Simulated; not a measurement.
# GeBr2: from a guess to a relaxed structure, part 3 of 4

The task: take a trial cell of GeBr2 to zero force and stress.

DFT PBE, scalar-relativistic, plane waves, PAW. Earlier steps stand in the parts before.

## 4. Relaxation on the finer mesh

The end of the coarse run is made exact in the group found at a tolerance of 0.06 Å and reduced to its primitive cell.

input.yaml reads:

```yaml
crystal:
  lattice:
    - [6.9613215848, 0.0, 0.0]
    - [-3.4806607924, 6.0286813364, 0.0]
    - [0.0, 0.0, 8.797865393]
  atoms:
    - { symbol: Ge, position: [0.0, 0.0, 0.8190041048] }
    - { symbol: Ge, position: [0.0, 0.0, 0.1809958952] }
    - { symbol: Br, position: [0.6917889747, 0.0, 0.0] }
    - { symbol: Br, position: [0.0, 0.6917889747, 0.0] }
    - { symbol: Br, position: [0.3082110253, 0.3082110253, 0.0] }
    - { symbol: Br, position: [0.0, 0.0, 0.5] }
basis:
  ecutwfc: 420
kpoints:
  mp_grid: { grid: [6, 6, 4] }
hamiltonian:
  xc: pbe
scf:
  occupations: { method: gaussian, width: 0.02 }
output:
  forces: true
  stress: true
  eigenvalues: true
relax:
  adjacent_minimum: "off"
  f_tol: 0.01
  max_steps: 80
  cell: { stress_tol: 0.05 }
```

Launch:

```console
> dft run input.yaml --threads 1 --pin off --max-ram 2560MiB --backend cpu --events-out ev --progress --plain --runs-dir out
```

The program printed:

```text
Warning: RAYON_NUM_THREADS=1 ignored (pool sized by the plan → 1); use --threads N
Engine: dft, x86_64-unknown-linux-gnu
Pseudopotentials: kind: paw
Pseudopotential: Ge, paw, valence charge 14, recommended cutoff 420 eV (normal), Ge.paw
Pseudopotential: Br, paw, valence charge 7, recommended cutoff 420 eV (normal), Br.paw
Functional definition: PBE
  parameter kappa = 0.804
  parameter beta = 0.06672455060314922
  exchange = pbe_x(kappa = kappa, mu = beta*pi^2/3)
  correlation = pbe_c(beta = beta)
Crystal: 6 atoms, lattice volume = 369.225 Å³
Basis set: ecut = 420 eV, 7247 PW (Γ), exchange–correlation on 96×96×120 points (8 copies of the dense FFT grid, shifted against one another)
Bands: 34, of which v1, the nominal top of the filled ones, is band 28 counted from 1 (27 counted from 0)
Symmetry: 12 space group operations
Space group: P-62m (ITA 189), of the structure as read, at distance tolerance 7.2e-5 Å
k-points: 21 of 144 (time reversal used)
Non-local potential: Ge, projectors of the file, l = 0: 2, l = 1: 2, l = 2: 3, l = 3: 1
Non-local potential: Br, projectors of the file, l = 0: 2, l = 1: 2, l = 2: 2
PAW form: soft (Blöchl's): semilocal exchange-correlation on the pseudo side does not see the compensation charge
PAW one-centre angular grid: Ge, 590 points (default); XC on 64 Gauss nodes
PAW one-centre angular grid: Br, 110 points (default); XC on 64 Gauss nodes
Initial density: superposition of atomic densities (neutral atoms: chi_scale 0, normalization atom), corrected by the library's trained network
Initial wavefunctions: pseudopotential atomic-orbital guess
Functional: x = pbe(κ = 0.804, μ = 0.2195149727645171), c = pbe(β = 0.06672455060314922)
SCF iter   1: F=—  HF=-19725.261796 eV  |F-HF|=—  |Δ(HF+E_count)|=         —  Δρ=1.71e-3  dr2=2.62e-2  ethr=1.77e-3  ⟨swp⟩=9.0  Hψ=3271  notcnv=0
preconditioner: auto → Resta (q_TF=auto, 1.992 Å⁻¹)  ε∞=2.8  [insulator: Δε(μ)=2.541 eV  Ē_g=8.587 eV  σ=0.020 eV  W_gap=1.00  n_scr=52 (ndim 8)  ℏωp=11.6 eV  f_vac=0.432  D(μ)=0.00/eV (n_scr^D=0)  ε∞_Penn≈2.8  vacuum switching on, ρ_ref=5.3e-3 e/Å³]
SCF iter   2: F=—  HF=-19725.256663 eV  |F-HF|=—  |Δ(HF+E_count)|=   5.13e-3  Δρ=8.35e-4  dr2=2.28e-3  ethr=4.69e-5  ⟨swp⟩=3.0  Hψ=1416  notcnv=0  defer=21
SCF iter   3: F=—  HF=-19725.257421 eV  |F-HF|=—  |Δ(HF+E_count)|=   7.58e-4  Δρ=3.71e-4  dr2=5.70e-4  ethr=4.06e-6  ⟨swp⟩=2.6  Hψ=1034  notcnv=0  defer=21
SCF iter   4: F=—  HF=-19725.257815 eV  |F-HF|=—  |Δ(HF+E_count)|=   3.93e-4  Δρ=6.35e-5  dr2=2.14e-5  ethr=1.02e-6  ⟨swp⟩=2.0  Hψ=1027  notcnv=0  defer=21
SCF iter   5: F=—  HF=-19725.257815 eV  |F-HF|=—  |Δ(HF+E_count)|=   5.06e-8  Δρ=2.51e-5  dr2=2.63e-6  ethr=3.82e-8  ⟨swp⟩=2.0  Hψ=1281  notcnv=0  defer=21
SCF iter   6: F=—  HF=-19725.257815 eV  |F-HF|=—  |Δ(HF+E_count)|=   4.97e-7  Δρ=6.76e-6  dr2=2.48e-7  ethr=4.70e-9  ⟨swp⟩=2.0  Hψ=1269  notcnv=0  defer=21
SCF iter   7: F=-19725.257815 eV  HF=-19725.257815 eV  |F-HF|=4.52e-8  |Δ(HF+E_count)|=   1.14e-7  Δρ=2.39e-6  dr2=2.19e-8  ethr=1.79e-10  ⟨swp⟩=10.3  Hψ=2954  notcnv=0
SCF 1 converged in 7 iterations: F = -19725.257815 eV  dr2 = 2.19e-8
relax step   1: F+E_penalty+E_count = -19725.25781534 eV  Δ(F+E_penalty+E_count) = +0.000e0 eV  max|allowed force component| = 4.876e-2 eV/Å  Δτ_max = 0.0000 Å  P = +0.071 GPa  Ω = 369.225 Å³  (7 SCF iters, dr2 threshold 1.00e-7 eV, accepted)
Crystal: 6 atoms, lattice volume = 375.374 Å³
Basis set: ecut = 420 eV, 7343 PW (Γ), exchange–correlation on 96×96×120 points (8 copies of the dense FFT grid, shifted against one another)
Initial density: handed on by an earlier stage of this run
Initial wavefunctions: those handed on with the density
iter 1 solved again at ethr=6.41e-6 eV; its pass at ethr=3.10e-3 eV (dr2=3.59e-3 eV) is discarded
SCF iter   1: F=—  HF=-19725.261442 eV  |F-HF|=—  |Δ(HF+E_count)|=         —  Δρ=9.48e-4  dr2=3.46e-3  ethr=6.41e-6  ⟨swp⟩=2.0  Hψ=4102  notcnv=0
preconditioner: auto → Resta (q_TF=auto, 1.987 Å⁻¹)  ε∞=2.8  [insulator: Δε(μ)=2.538 eV  Ē_g=8.582 eV  σ=0.020 eV  W_gap=1.00  n_scr=52 (ndim 8)  ℏωp=11.5 eV  f_vac=0.441  D(μ)=0.00/eV (n_scr^D=0)  ε∞_Penn≈2.8  vacuum switching on, ρ_ref=5.3e-3 e/Å³]
SCF iter   2: F=—  HF=-19725.260643 eV  |F-HF|=—  |Δ(HF+E_count)|=   7.99e-4  Δρ=4.76e-4  dr2=4.87e-4  ethr=6.19e-6  ⟨swp⟩=2.0  Hψ=1078  notcnv=0
SCF iter   3: F=—  HF=-19725.260622 eV  |F-HF|=—  |Δ(HF+E_count)|=   2.10e-5  Δρ=1.39e-4  dr2=5.87e-5  ethr=8.70e-7  ⟨swp⟩=2.2  Hψ=1299  notcnv=0
SCF iter   4: F=—  HF=-19725.260599 eV  |F-HF|=—  |Δ(HF+E_count)|=   2.29e-5  Δρ=3.24e-5  dr2=4.11e-6  ethr=1.05e-7  ⟨swp⟩=2.8  Hψ=1325  notcnv=0
SCF iter   5: F=—  HF=-19725.260603 eV  |F-HF|=—  |Δ(HF+E_count)|=   3.96e-6  Δρ=9.23e-6  dr2=2.63e-7  ethr=7.34e-9  ⟨swp⟩=2.0  Hψ=1302  notcnv=0
SCF iter   6: F=-19725.260603 eV  HF=-19725.260603 eV  |F-HF|=1.55e-8  |Δ(HF+E_count)|=   3.36e-7  Δρ=2.95e-6  dr2=3.18e-8  ethr=2.65e-10  ⟨swp⟩=5.5  Hψ=2594  notcnv=0
SCF 2 converged in 6 iterations: F = -19725.260603 eV  dr2 = 3.18e-8
relax step   2: F+E_penalty+E_count = -19725.26060312 eV  Δ(F+E_penalty+E_count) = -2.788e-3 eV  max|allowed force component| = 8.755e-2 eV/Å  Δτ_max = 0.0349 Å  P = +0.119 GPa  Ω = 375.374 Å³  energy of the carried Pulay correction = -2.499e-4 eV  (6 SCF iters, dr2 threshold 1.49e-7 eV, accepted)
Crystal: 6 atoms, lattice volume = 379.318 Å³
Basis set: ecut = 420 eV, 7403 PW (Γ), exchange–correlation on 96×96×120 points (8 copies of the dense FFT grid, shifted against one another)
iter 1 solved again at ethr=1.27e-6 eV; its pass at ethr=3.10e-3 eV (dr2=7.13e-4 eV) is discarded
SCF iter   1: F=—  HF=-19725.265513 eV  |F-HF|=—  |Δ(HF+E_count)|=         —  Δρ=3.25e-4  dr2=4.47e-4  ethr=1.27e-6  ⟨swp⟩=2.9  Hψ=4069  notcnv=0
preconditioner: auto → Resta (q_TF=auto, 1.983 Å⁻¹)  ε∞=2.8  [insulator: Δε(μ)=2.546 eV  Ē_g=8.575 eV  σ=0.020 eV  W_gap=1.00  n_scr=52 (ndim 8)  ℏωp=11.4 eV  f_vac=0.445  D(μ)=0.00/eV (n_scr^D=0)  ε∞_Penn≈2.8  vacuum switching on, ρ_ref=5.3e-3 e/Å³]
SCF iter   2: F=—  HF=-19725.265384 eV  |F-HF|=—  |Δ(HF+E_count)|=   1.29e-4  Δρ=1.39e-4  dr2=7.18e-5  ethr=7.99e-7  ⟨swp⟩=2.6  Hψ=1251  notcnv=0
SCF iter   3: F=—  HF=-19725.265381 eV  |F-HF|=—  |Δ(HF+E_count)|=   3.38e-6  Δρ=4.27e-5  dr2=1.06e-5  ethr=1.28e-7  ⟨swp⟩=2.9  Hψ=1360  notcnv=0
SCF iter   4: F=—  HF=-19725.265382 eV  |F-HF|=—  |Δ(HF+E_count)|=   6.31e-7  Δρ=1.22e-5  dr2=1.01e-6  ethr=1.89e-8  ⟨swp⟩=2.0  Hψ=1226  notcnv=0
SCF iter   5: F=-19725.265382 eV  HF=-19725.265382 eV  |F-HF|=5.94e-9  |Δ(HF+E_count)|=   2.67e-7  Δρ=3.46e-6  dr2=4.81e-8  ethr=8.55e-10  ⟨swp⟩=5.8  Hψ=2800  notcnv=0
SCF 3 converged in 5 iterations: F = -19725.265382 eV  dr2 = 4.81e-8
relax step   3: F+E_penalty+E_count = -19725.26538185 eV  Δ(F+E_penalty+E_count) = -4.779e-3 eV  max|allowed force component| = 3.594e-2 eV/Å  Δτ_max = 0.0062 Å  P = +0.094 GPa  Ω = 379.318 Å³  energy of the carried Pulay correction = -4.080e-4 eV  (5 SCF iters, dr2 threshold 4.79e-7 eV, accepted)
[... 12 lines left out ...]
relax step   4: F+E_penalty+E_count = -19725.27095736 eV  Δ(F+E_penalty+E_count) = -5.576e-3 eV  max|allowed force component| = 6.213e-2 eV/Å  Δτ_max = 0.0227 Å  P = -0.073 GPa  Ω = 393.425 Å³  energy of the carried Pulay correction = -9.602e-4 eV  (7 SCF iters, dr2 threshold 8.07e-8 eV, accepted)
[... 10 lines left out ...]
relax step   5: F+E_penalty+E_count = -19725.27427901 eV  Δ(F+E_penalty+E_count) = -3.322e-3 eV  max|allowed force component| = 1.500e-2 eV/Å  Δτ_max = 0.0339 Å  P = -0.011 GPa  Ω = 404.845 Å³  energy of the carried Pulay correction = -1.393e-3 eV  (5 SCF iters, dr2 threshold 2.41e-7 eV, accepted)
[... 11 lines left out ...]
relax step   6: F+E_penalty+E_count = -19725.27457219 eV  Δ(F+E_penalty+E_count) = -2.932e-4 eV  max|allowed force component| = 1.270e-2 eV/Å  Δτ_max = 0.0193 Å  P = +0.006 GPa  Ω = 411.594 Å³  energy of the carried Pulay correction = -1.642e-3 eV  (6 SCF iters, dr2 threshold 1.41e-8 eV, accepted)
[... 9 lines left out ...]
relax step   7: F+E_penalty+E_count = -19725.27455707 eV  Δ(F+E_penalty+E_count) = +1.512e-5 eV  max|allowed force component| = 4.006e-3 eV/Å  Δτ_max = 0.0022 Å  P = +0.001 GPa  Ω = 412.568 Å³  energy of the carried Pulay correction = -1.678e-3 eV  (5 SCF iters, dr2 threshold 1.01e-8 eV, accepted)
Basis set: ecut = 420 eV, 8081 PW (Γ), exchange–correlation on 100×100×120 points (8 copies of the dense FFT grid, shifted against one another)
Initial wavefunctions: pseudopotential atomic-orbital guess (no wavefunctions were taken with the density)
iter 1 solved again at ethr=8.47e-7 eV; its pass at ethr=3.10e-3 eV (dr2=4.74e-4 eV) is discarded
SCF iter   1: F=—  HF=-19725.194097 eV  |F-HF|=—  |Δ(HF+E_count)|=         —  Δρ=8.79e-4  dr2=1.94e-4  ethr=8.47e-7  ⟨swp⟩=3.0  Hψ=5226  notcnv=0
preconditioner: auto → Resta (q_TF=auto, 1.956 Å⁻¹)  ε∞=2.6  [insulator: Δε(μ)=2.550 eV  Ē_g=8.547 eV  σ=0.020 eV  W_gap=1.00  n_scr=52 (ndim 8)  ℏωp=11.0 eV  f_vac=0.473  D(μ)=0.00/eV (n_scr^D=0)  ε∞_Penn≈2.6  vacuum switching on, ρ_ref=5.3e-3 e/Å³]
SCF iter   2: F=—  HF=-19725.246796 eV  |F-HF|=—  |Δ(HF+E_count)|=   5.27e-2  Δρ=4.40e-4  dr2=2.50e-5  ethr=3.47e-7  ⟨swp⟩=2.5  Hψ=1250  notcnv=0
SCF iter   3: F=—  HF=-19725.269148 eV  |F-HF|=—  |Δ(HF+E_count)|=   2.24e-2  Δρ=2.03e-4  dr2=1.33e-5  ethr=4.46e-8  ⟨swp⟩=3.0  Hψ=1450  notcnv=0
SCF iter   4: F=—  HF=-19725.276502 eV  |F-HF|=—  |Δ(HF+E_count)|=   7.35e-3  Δρ=3.32e-5  dr2=3.32e-6  ethr=2.37e-8  ⟨swp⟩=3.0  Hψ=1442  notcnv=0
SCF iter   5: F=—  HF=-19725.276531 eV  |F-HF|=—  |Δ(HF+E_count)|=   2.92e-5  Δρ=5.98e-6  dr2=3.55e-7  ethr=5.93e-9  ⟨swp⟩=2.7  Hψ=1118  notcnv=0
SCF iter   6: F=—  HF=-19725.276533 eV  |F-HF|=—  |Δ(HF+E_count)|=   1.74e-6  Δρ=1.77e-6  dr2=2.95e-8  ethr=6.33e-10  ⟨swp⟩=2.0  Hψ=968  notcnv=0
SCF iter   7: F=—  HF=-19725.276533 eV  |F-HF|=—  |Δ(HF+E_count)|=   2.07e-9  Δρ=6.02e-7  dr2=2.90e-9  ethr=5.27e-11  ⟨swp⟩=2.0  Hψ=1003  notcnv=0
SCF iter   8: F=—  HF=-19725.276533 eV  |F-HF|=—  |Δ(HF+E_count)|=  7.82e-10  Δρ=1.68e-7  dr2=2.58e-10  ethr=5.17e-12  ⟨swp⟩=2.0  Hψ=1092  notcnv=0
SCF iter   9: F=-19725.276533 eV  HF=-19725.276533 eV  |F-HF|=3.27e-11  |Δ(HF+E_count)|=  2.15e-10  Δρ=2.84e-8  dr2=5.74e-12  ethr=1.00e-12  ⟨swp⟩=5.4  Hψ=2727  notcnv=0
SCF 8 converged in 9 iterations: F = -19725.276533 eV  dr2 = 5.74e-12
relax step   8: F+E_penalty+E_count = -19725.27653303 eV  Δ(F+E_penalty+E_count) = -1.976e-3 eV  max|allowed force component| = 3.767e-3 eV/Å  Δτ_max = 0.0000 Å  P = +0.006 GPa  Ω = 412.568 Å³  stress off target by 9.96e-3 GPa  SCF on the basis re-selected at this cell (its energy is not comparable with the rows above)  (9 SCF iters)
basis re-selected at this cell: Δ(F+E_penalty+E_count) = -1.976e-3 eV, ΔP = +0.005 GPa vs the last step (what re-selecting the basis moved, of the pressure what is left beyond the Pulay correction that the steps carried, after the strain that the cell walked since its last selection, with what the two solves' SCF thresholds leave and, on support functions, any second-order correction that the steps lacked; it is no measure of the basis error at this ecutwfc). The dense FFT grid was sized anew with the basis: this SCF ran on 50×50×60 points, the steps before it on 48×48×60, so part of this shift can come from that change (see relax.cell in the input reference). This SCF's stress stands 9.96e-3 GPa from its target on what of the cell is left free (relax.cell.stress_tol is 5.00e-2 GPa) and its largest allowed force component is 3.77e-3 eV/Å (relax.f_tol is 1.00e-2 eV/Å): within both
SCF converged after 9 iterations
Free energy (F): -19725.276533 eV
Harris-Foulkes:  -19725.276533 eV  (|F-HF|=3.27e-11)
Internal energy: -19725.276533 eV  (E = F + TS)
E sigma→0 (E₀):  -19725.276533 eV
Fermi energy:    -0.415309 eV
--- Per-component energies (eV) ---
  E_band       = -780.693359
  E_kinetic    = 744.708532
  E_local      = -9980.758233  (includes V_loc(G=0)·N_el)
  E_nonlocal   = 1105.071283
  E_hartree    = 4265.560924
  E_xc         = -1203.483559
  E_vxc        = -535.080466  (∫ρ·V_xc dr)
  E_paw        = -13012.164186  (= ΣΔE_a)
  E_vpaw       = -645.756954  (= ΣTr[D̂ρ^β])
  E_aug_tail   = 0.000590  (compensation charges beyond the density's cutoff)
  E_ewald      = -1644.211884
  E_smearing   = -0.000000  (= −TS)
  E_closure    = 0.000000  (closes the sum)
  Σ components = -19725.276533   (vs F -19725.276533, Δ=0.00e0)
--- Forces (eV/Å), atoms counted from 1 ---
  atom   1  Ge    -0.00000000    -0.00000000    -0.00376737
  atom   2  Ge    -0.00000000     0.00000000     0.00376737
  atom   3  Br    -0.00123162    -0.00000000    -0.00000000
  atom   4  Br     0.00061581    -0.00106662    -0.00000000
  atom   5  Br     0.00061581     0.00106662     0.00000000
  atom   6  Br    -0.00000000     0.00000000     0.00000000
  max |Σ_I F_I| component: 1.01e-17 eV/Å
--- Stress (GPa, compression-positive) ---
        0.009963       0.000000      -0.000000
        0.000000       0.009963      -0.000000
       -0.000000      -0.000000      -0.001374
  P = ⅓ Tr σ = 0.0062 GPa (0.062 kbar)
--- Band table (eV; the first three rows and the last of 21) ---
  k-point 0: bands = ["-26.3323", "-26.3323", "-26.3295", "-26.3295", "-26.3138", "-26.3138", "-26.3138", "-26.3028", "-26.3028", "-26.2876", "-16.4606", "-15.8952", "-15.8952", "-15.0723", "-9.3291", "-9.2686", "-4.8932", "-4.8932", "-4.6381", "-4.6381", "-4.5338", "-4.1086", "-3.3554", "-3.2845", "-3.2845", "-2.9195", "-2.9195", "-1.9877", "1.0205", "1.0205", "1.2887", "1.4247", "1.4247", "2.9073"]
  k-point 1: bands = ["-26.3323", "-26.3323", "-26.3295", "-26.3295", "-26.3138", "-26.3138", "-26.3136", "-26.3028", "-26.3028", "-26.2878", "-16.4589", "-15.8952", "-15.8952", "-15.0769", "-9.4764", "-9.0472", "-5.2486", "-4.8880", "-4.8880", "-4.6520", "-4.6520", "-3.3621", "-3.3554", "-3.2834", "-3.2834", "-2.8991", "-2.8991", "-1.9058", "1.0242", "1.0242", "1.3439", "1.3741", "1.3741", "2.7048"]
  k-point 2: bands = ["-26.3323", "-26.3323", "-26.3295", "-26.3295", "-26.3138", "-26.3138", "-26.3134", "-26.3028", "-26.3028", "-26.2880", "-16.4572", "-15.8952", "-15.8952", "-15.0815", "-9.5342", "-8.9081", "-5.6252", "-4.8823", "-4.8823", "-4.6663", "-4.6663", "-3.3554", "-3.2824", "-3.2824", "-2.9891", "-2.8785", "-2.8785", "-1.7658", "1.0325", "1.0325", "1.3189", "1.3189", "1.4484", "2.2163"]
  k-point 20: bands = ["-26.3323", "-26.3323", "-26.3295", "-26.3295", "-26.3138", "-26.3138", "-26.3134", "-26.3028", "-26.3028", "-26.2880", "-16.4246", "-15.9160", "-15.9160", "-15.0813", "-9.5179", "-8.9003", "-5.5979", "-4.7721", "-4.7721", "-4.7144", "-4.7144", "-3.6060", "-3.6060", "-3.0280", "-2.9078", "-2.8868", "-2.8868", "-1.7067", "0.8774", "0.8774", "1.4050", "1.4050", "1.6541", "2.1100"]
--- Relaxed structure (7 steps of the walk, 7 accepted, 1 SCFs on fresh bases) ---
  F+E_penalty+E_count = -19725.27653303 eV   max|allowed force component| = 3.767e-3 eV/Å   (the final SCF, on the basis selected at the relaxed cell)
  cell:  # Å, volume = 412.5680 Å³
    - [7.36021348531037, -4.6720600023174316e-35, -3.8933833352645264e-35]
    - [-3.680106742655185, 6.374131855555583, 6.34250127997303e-18]
    - [-4.920540171805328e-35, 9.255833805554315e-18, 8.793952212055693]
  atoms:
    - { symbol: Ge, position: [2.440215181482139e-19, -1.1417715267078763e-19, 0.8183278081088914] }
    - { symbol: Ge, position: [2.6228363958820177e-19, -7.765290979081205e-20, 0.1816721918911085] }
    - { symbol: Br, position: [0.7087636315389724, -9.59150312307996e-20, -4.107822841315396e-21] }
    - { symbol: Br, position: [5.551115123125783e-17, 0.7087636315389725, 2.1112326378682179e-19] }
    - { symbol: Br, position: [0.2912363684610275, 0.2912363684610275, -2.1933890946945247e-19] }
    - { symbol: Br, position: [2.531525788682083e-19, -9.591503123079967e-20, 0.49999999999999994] }
```

Run time: 4.1 min. Hardware: 1 thread of Intel Xeon at 2.70GHz, shared host; peak memory 0.64 GiB.

The steps of the relaxation:

```csv
step,energy from step 1 (eV/cell),largest force component (eV/Å),pressure (GPa),volume (Å³)
1,0.0000,0.0488,0.07,369.23
2,-0.0028,0.0875,0.12,375.37
3,-0.0076,0.0359,0.09,379.32
4,-0.0131,0.0621,-0.07,393.42
5,-0.0165,0.0150,-0.01,404.85
6,-0.0168,0.0127,0.01,411.59
7,-0.0167,0.0040,0.00,412.57
8,-0.0187,0.0038,0.01,412.57
```

Step 1 is the start. Step 8 repeats the geometry before it on a plane-wave basis chosen anew for that cell, so its energy need not be comparable with the rows above.

|  | before | after | change |
| --- | --- | --- | --- |
| a (Å) | 6.961 | 7.360 | +5.7 % |
| b (Å) | 6.961 | 7.360 | +5.7 % |
| c (Å) | 8.798 | 8.794 | 0.0 % |
| volume (Å³/atom) | 61.54 | 68.76 | +11.7 % |
| shortest distance (Å) | 2.672 | 2.673 | +0.1 % |
| space group (0.01 Å) | P-62m | P-62m | same |

The end holds layers, chains or molecules that no bond joins, and this functional has no dispersion term, so the space between them comes out too large.

The run keeps the 12 symmetry operations of the start, so it could not have lowered the symmetry.

[end of part 3 of 4]
